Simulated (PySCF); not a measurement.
# C₆H₇NO: NMR shifts and electronic excitations in gas and solvents, part 2 of 2

PySCF 2.14.0. Atoms count from 0. Earlier steps stand in the parts before.

## 5. Ultraviolet spectrum: wB97X-D/def2-SVPD

The job: settings as JSON, then the geometry in Å.

```
{"job": {"kind": "uv", "xc": "wB97X-D", "basis": "def2-SVPD", "dynamic": true, "nstates": 6, "ntriplets": 0}, "charge": 0, "multiplicity": 1}
C      1.903648    -0.972120     1.471912
C      1.095057    -0.442854     0.738181
C      0.113785     0.165296    -0.119706
C     -1.311664    -0.347871    -0.066143
N     -1.531315    -1.354817     0.805676
O     -2.175113     0.133120    -0.773683
C      0.234835     1.649929    -0.433498
C      0.548633     0.664707    -1.490601
H      2.631987    -1.432555     2.113377
H     -2.468078    -1.725571     0.884842
H     -0.787148    -1.720126     1.383996
H      1.052950     2.181797     0.056532
H     -0.719605     2.176697    -0.503841
H      1.591921     0.488631    -1.760423
H     -0.192685     0.520618    -2.279963
```

Level: TDDFT wB97X-D/def2-SVPD, vertical, gas phase, core orbitals frozen in the response.

The log of the run:

```text
coarse grid: 13008 points
cycle   1  E = -362.1617481914  dE =  1.628e+00  |g| = 8.730e-01  |ddm| = 1.056e+01
cycle   2  E = -361.9758793022  dE =  1.859e-01  |g| = 1.373e+00  |ddm| = 3.579e+00
cycle   3  E = -362.3242443156  dE = -3.484e-01  |g| = 1.014e-01  |ddm| = 2.109e+00
cycle   4  E = -362.3261181087  dE = -1.874e-03  |g| = 5.522e-02  |ddm| = 4.022e-01
cycle   5  E = -362.3267673764  dE = -6.493e-04  |g| = 1.411e-02  |ddm| = 1.630e-01
cycle   6  E = -362.3268132698  dE = -4.589e-05  |g| = 5.470e-03  |ddm| = 4.882e-02
cycle   7  E = -362.3268212346  dE = -7.965e-06  |g| = 2.209e-03  |ddm| = 2.014e-02
final grid: 127056 points
cycle   8  E = -362.3840617213  dE = -1.272e-04  |g| = 7.178e-03  |ddm| = 3.363e-01
cycle   9  E = -362.3840631497  dE = -1.428e-06  |g| = 7.126e-03  |ddm| = 3.226e-02
cycle  10  E = -362.3840734717  dE = -1.032e-05  |g| = 1.038e-03  |ddm| = 1.174e-02
cycle  11  E = -362.3840736816  dE = -2.099e-07  |g| = 6.264e-04  |ddm| = 3.259e-03
cycle  12  E = -362.3840737787  dE = -9.714e-08  |g| = 1.158e-04  |ddm| = 1.698e-03
cycle  13  E = -362.3840737829  dE = -4.202e-09  |g| = 4.668e-05  |ddm| = 3.892e-04
cycle  14  E = -362.3840737837  dE = -8.181e-10  |g| = 2.710e-05  |ddm| = 2.216e-04
converged SCF energy = -362.3840737837

Static polarisability (au): isotropic 78.772, principal 58.974 78.310 99.031

Singlet excitations
state   eV       nm        f      main configurations
  1   5.9230    209.3   0.00006   H->L+1 0.65, H->L+3 0.21
  2   6.1293    202.3   0.00088   H-1->L+2 0.54, H-1->L 0.32
  3   6.6078    187.6   0.01266   H-1->L+3 0.29, H-1->L+1 0.17, H->L+2 0.15
  4   6.8570    180.8   0.00126   H->L+3 0.40, H-3->L+3 0.19, H->L+1 0.15
  5   7.4226    167.0   0.03443   H-1->L+1 0.66, H-1->L+3 0.16
  6   7.4358    166.7   0.05001   H-1->L 0.53, H-1->L+2 0.36
```

Wall time 31 s (1 thread of Intel Xeon 6975P-C, shared host); peak memory 0.94 GiB.

Frontier orbitals and where they lie:

| orbital | eV | atoms |
| --- | --- | --- |
| HOMO−3 | -10.57 | C1 25 %, C0 23 %, O5 23 % |
| HOMO−2 | -9.95 | N4 47 %, O5 30 %, C3 10 % |
| HOMO−1 | -9.39 | C0 31 %, C1 24 %, C2 14 % |
| HOMO | -9.36 | O5 50 %, C0 12 %, C1 10 % |
| LUMO | 2.12 | C0 28 %, C1 16 %, H10 10 % |
| LUMO+1 | 2.16 | C3 22 %, O5 13 %, N4 12 % |
| LUMO+2 | 2.40 | C0 39 %, C1 26 %, H8 11 % |

With each of the 6 states as a Gaussian band of 0.4 eV half-width at 1/e, the curve within the window shown has maxima at 167 nm (ε 3,400) L/(mol cm). Beyond the last state computed it falls off for lack of states. The curve at chosen wavelengths:

(nm, ε (L/mol/cm)): (160, 1909), (163, 2897), (166, 3414), (169, 3220), (172, 2515), (174, 1968), (177, 1287), (180, 884), (183, 706), (186, 632), (189, 570), (192, 483), (195, 377), (197, 306), (200, 213), (203, 141), (206, 91), (209, 58), (212, 37), (215, 23), (218, 14), (220, 10), (223, 6), (226, 3), (229, 2), (232, 1)

Further results of this job:

| property | computed |
| --- | --- |
| dipole moment (D) | 3.05 |
| polarisability (Å³) | 11.67 |
| HOMO–LUMO gap (eV) | 11.48 |
| −ε(HOMO) (eV) | 9.36 |
| C6 with itself (au) | 2560 |

## 6. Ultraviolet spectrum: wB97X-D/def2-SVPD in acetone

Settings changed since step 5:

```diff
@@ -1,2 +1,2 @@
-{"job": {"kind": "uv", "xc": "wB97X-D", "basis": "def2-SVPD", "dynamic": true, "nstates": 6, "ntriplets": 0}, "charge": 0, "multiplicity": 1}
+{"job": {"kind": "uv", "xc": "wB97X-D", "basis": "def2-SVPD", "solvent": "acetone", "nstates": 6, "ntriplets": 0}, "charge": 0, "multiplicity": 1}
 C      1.903648    -0.972120     1.471912
```

Method: TDDFT wB97X-D/def2-SVPD, vertical, IEF-PCM acetone (non-equilibrium linear response), core orbitals frozen in the response.

The log of the run:

```text
coarse grid: 13008 points
cycle   1  E = -362.1891926480  dE =  1.601e+00  |g| = 8.473e-01  |ddm| = 1.057e+01
cycle   2  E = -362.0729056502  dE =  1.163e-01  |g| = 1.209e+00  |ddm| = 3.274e+00
cycle   3  E = -362.3387002831  dE = -2.658e-01  |g| = 8.424e-02  |ddm| = 1.811e+00
cycle   4  E = -362.3400139229  dE = -1.314e-03  |g| = 4.716e-02  |ddm| = 3.385e-01
cycle   5  E = -362.3404940860  dE = -4.802e-04  |g| = 9.463e-03  |ddm| = 1.522e-01
cycle   6  E = -362.3405178712  dE = -2.379e-05  |g| = 3.124e-03  |ddm| = 4.531e-02
cycle   7  E = -362.3405208211  dE = -2.950e-06  |g| = 1.632e-03  |ddm| = 1.587e-02
final grid: 127056 points
cycle   8  E = -362.3976176246  dE = -1.279e-04  |g| = 6.750e-03  |ddm| = 3.381e-01
cycle   9  E = -362.3976200271  dE = -2.403e-06  |g| = 6.412e-03  |ddm| = 3.310e-02
cycle  10  E = -362.3976283557  dE = -8.329e-06  |g| = 8.428e-04  |ddm| = 1.081e-02
cycle  11  E = -362.3976285167  dE = -1.610e-07  |g| = 5.578e-04  |ddm| = 3.475e-03
cycle  12  E = -362.3976285928  dE = -7.611e-08  |g| = 9.766e-05  |ddm| = 1.603e-03
cycle  13  E = -362.3976285969  dE = -4.045e-09  |g| = 4.486e-05  |ddm| = 4.114e-04
cycle  14  E = -362.3976285978  dE = -9.288e-10  |g| = 1.218e-05  |ddm| = 2.293e-04
converged SCF energy = -362.3976285978

Static polarisability (au): isotropic 105.262, principal 80.515 101.600 133.670

Singlet excitations
state   eV       nm        f      main configurations
  1   6.1126    202.8   0.00013   H-1->L 0.70, H-3->L 0.16, H-1->L+3 0.08
  2   6.2073    199.7   0.00092   H->L+2 0.52, H->L+1 0.31
  3   6.6563    186.3   0.01987   H->L+3 0.39, H-1->L+2 0.16, H-1->L+1 0.11
  4   6.8940    179.8   0.00145   H-1->L+3 0.53, H-3->L+3 0.18, H-1->L 0.08
  5   7.3208    169.4   0.09428   H->L 0.82, H->L+3 0.10
  6   7.4927    165.5   0.07580   H->L+1 0.44, H->L+2 0.40, H->L+4 0.09
```

It took 26 s on 1 thread of Intel Xeon 6975P-C, shared host; peak memory 0.98 GiB.

In short: HOMO -9.37 eV, LUMO 2.12 eV; lowest singlet 6.11 eV.

## 7. Excited states and response: wB97X-D/def2-SVPD in chloroform

Settings changed since step 6:

```diff
@@ -1,2 +1,2 @@
-{"job": {"kind": "uv", "xc": "wB97X-D", "basis": "def2-SVPD", "solvent": "acetone", "nstates": 6, "ntriplets": 0}, "charge": 0, "multiplicity": 1}
+{"job": {"kind": "uv", "xc": "wB97X-D", "basis": "def2-SVPD", "solvent": "chloroform", "nstates": 6, "ntriplets": 0}, "charge": 0, "multiplicity": 1}
 C      1.903648    -0.972120     1.471912
```

With the program's defaults for keys left out, this is: TDDFT wB97X-D/def2-SVPD, vertical, IEF-PCM chloroform (non-equilibrium linear response), core orbitals frozen in the response.

The log of the run:

```text
coarse grid: 13008 points
cycle   1  E = -362.1831143277  dE =  1.607e+00  |g| = 8.525e-01  |ddm| = 1.057e+01
cycle   2  E = -362.0540177333  dE =  1.291e-01  |g| = 1.242e+00  |ddm| = 3.334e+00
cycle   3  E = -362.3351693153  dE = -2.812e-01  |g| = 8.776e-02  |ddm| = 1.867e+00
cycle   4  E = -362.3365887154  dE = -1.419e-03  |g| = 4.870e-02  |ddm| = 3.495e-01
cycle   5  E = -362.3371001642  dE = -5.114e-04  |g| = 1.033e-02  |ddm| = 1.552e-01
cycle   6  E = -362.3371271939  dE = -2.703e-05  |g| = 3.669e-03  |ddm| = 4.583e-02
cycle   7  E = -362.3371310019  dE = -3.808e-06  |g| = 1.830e-03  |ddm| = 1.702e-02
final grid: 127056 points
cycle   8  E = -362.3942647648  dE = -1.277e-04  |g| = 6.911e-03  |ddm| = 3.377e-01
cycle   9  E = -362.3942668795  dE = -2.115e-06  |g| = 6.666e-03  |ddm| = 3.293e-02
cycle  10  E = -362.3942759010  dE = -9.021e-06  |g| = 8.881e-04  |ddm| = 1.121e-02
cycle  11  E = -362.3942760705  dE = -1.695e-07  |g| = 5.726e-04  |ddm| = 3.408e-03
cycle  12  E = -362.3942761513  dE = -8.079e-08  |g| = 1.002e-04  |ddm| = 1.639e-03
cycle  13  E = -362.3942761552  dE = -3.903e-09  |g| = 4.282e-05  |ddm| = 3.968e-04
cycle  14  E = -362.3942761561  dE = -8.523e-10  |g| = 1.460e-05  |ddm| = 2.248e-04
converged SCF energy = -362.3942761561

Static polarisability (au): isotropic 97.584, principal 73.389 95.106 124.256

Singlet excitations
state   eV       nm        f      main configurations
  1   6.0641    204.5   0.00014   H-1->L 0.69, H-3->L 0.14, H-1->L+3 0.11
  2   6.1827    200.5   0.00103   H->L+2 0.51, H->L+1 0.33
  3   6.6369    186.8   0.02072   H->L+3 0.37, H-1->L+2 0.15, H->L 0.12
  4   6.8839    180.1   0.00157   H-1->L+3 0.50, H-3->L+3 0.19, H-1->L 0.10
  5   7.3390    168.9   0.08219   H->L 0.78, H->L+3 0.11
  6   7.4656    166.1   0.07566   H->L+1 0.46, H->L+2 0.40
```

Wall time 26 s (1 thread of Intel Xeon 6975P-C, shared host); peak memory 0.98 GiB.

This run: HOMO -9.37 eV, LUMO 2.14 eV; lowest singlet 6.06 eV.

## 8. Side by side: NMR shifts

Shifts (ppm) of some atoms, chosen among heavy atoms and hydrogens apart, with basis size and wall time:

| run | C3 | C0 | C2 | H10 | H9 | N4 | O5 | functions | time |
| --- | --- | --- | --- | --- | --- | --- | --- | --- | --- |
| PBE0/pcSseg-1 in acetone | 174.8 | 78.5 | 16.2 | 6.85 | 5.20 | 126.3 | 339.7 | 171 | 16 s |
| PBE0/pcSseg-1 in chloroform | 173.8 | 77.6 | 16.0 | 6.70 | 5.03 | 123.7 | 346.1 | 171 | 16 s |

The continuum's effect on the ground state:

| solvent | ε | polarisation energy (Eh) | μ (D) |
| --- | --- | --- | --- |
| chloroform | 4.71 | -0.0109 | 3.64 |
| acetone | 20.49 | -0.0149 | 3.89 |

## 9. Run by run: electronic excitations

Excitations and ground-state properties, with basis size and wall time:

| run | lowest singlet (eV) | brightest (eV) | f | gap (eV) | α (Å³) | μ (D) | functions | time |
| --- | --- | --- | --- | --- | --- | --- | --- | --- |
| wB97X-D/def2-SVPD | 5.92 | 7.44 | 0.050 | 11.48 | 11.67 | 3.05 | 219 | 31 s |
| wB97X-D/def2-SVPD in acetone | 6.11 | 7.32 | 0.094 | 11.49 | 15.60 | 4.10 | 219 | 26 s |
| wB97X-D/def2-SVPD in chloroform | 6.06 | 7.34 | 0.082 | 11.51 | 14.46 | 3.80 | 219 | 26 s |

The continuum's effect on the ground state:

| solvent | ε | polarisation energy (Eh) | μ (D) |
| --- | --- | --- | --- |
| chloroform | 4.71 | -0.0114 | 3.80 |
| acetone | 20.49 | -0.0158 | 4.10 |

## 10. Summary of results

The summary covers parts 1 to 2.

| quantity | value |
| --- | --- |
| point group | Cs |
| rotational constants (main isotopes) | 2.86, 2.11, 1.34 GHz |
| 13C shifts against TMS (PBE0/pcSseg-1, acetone, means over atoms taken as alike) | 174.8, 89.7, 78.5, 23.0, 16.2 ppm |
| 1H shifts against TMS (PBE0/pcSseg-1, acetone, means over atoms taken as alike) | 6.85, 5.20, 2.59, 1.34, 1.26 ppm |
| 15N shifts against NH3 (PBE0/pcSseg-1, acetone) | 126.3 ppm |
| 17O shifts against H2O (PBE0/pcSseg-1, acetone) | 339.7 ppm |
| lowest singlet (wB97X-D/def2-SVPD) | 5.92 eV (209 nm), f = 0.000 |
| brightest single state of those computed | state 6, 7.44 eV, f = 0.050 |
| range of the shift of O5 | 339.7 to 346.1 ppm |
| range of the lowest singlet | 5.92 to 6.11 eV |

**Reading.** Relaxing lowered the energy by 0.233 eV in 8 steps; the close pair that moved most is C2–C3, from 1.455 to 1.516 Å. No frequency check was run at this level, so the end point may be a saddle. The most deshielded carbon is C3 (amide carbonyl carbon), at 174.8 ppm: it is a carbonyl in resonance with an O or N lone pair, the region of acids, esters and amides. At PBE0/pcSseg-1: The largest span, 593 ppm, is at O5, where the paramagnetic term is -399 ppm. The lowest singlet, at 5.92 eV, is HOMO→LUMO+1 0.65, HOMO→LUMO+3 0.21 and is dark; of the 6 states computed, the strongest absorption comes from states 5 to 6 together at 7.44 eV (the last computed, so partners may be missing). Across the 2 runs the shift of O5 moves most, between 339.7 (PBE0/pcSseg-1 in acetone) and 346.1 ppm (PBE0/pcSseg-1 in chloroform). The continuum holds electrostatics alone: no hydrogen bonds to the solvent, and the gas-phase geometry is kept. The lowest singlet runs from 5.92 eV (wB97X-D/def2-SVPD) to 6.11 eV (wB97X-D/def2-SVPD in acetone), while the orbital gap spans 11.48 to 11.51 eV. The lowest state need not be the same one in every run.
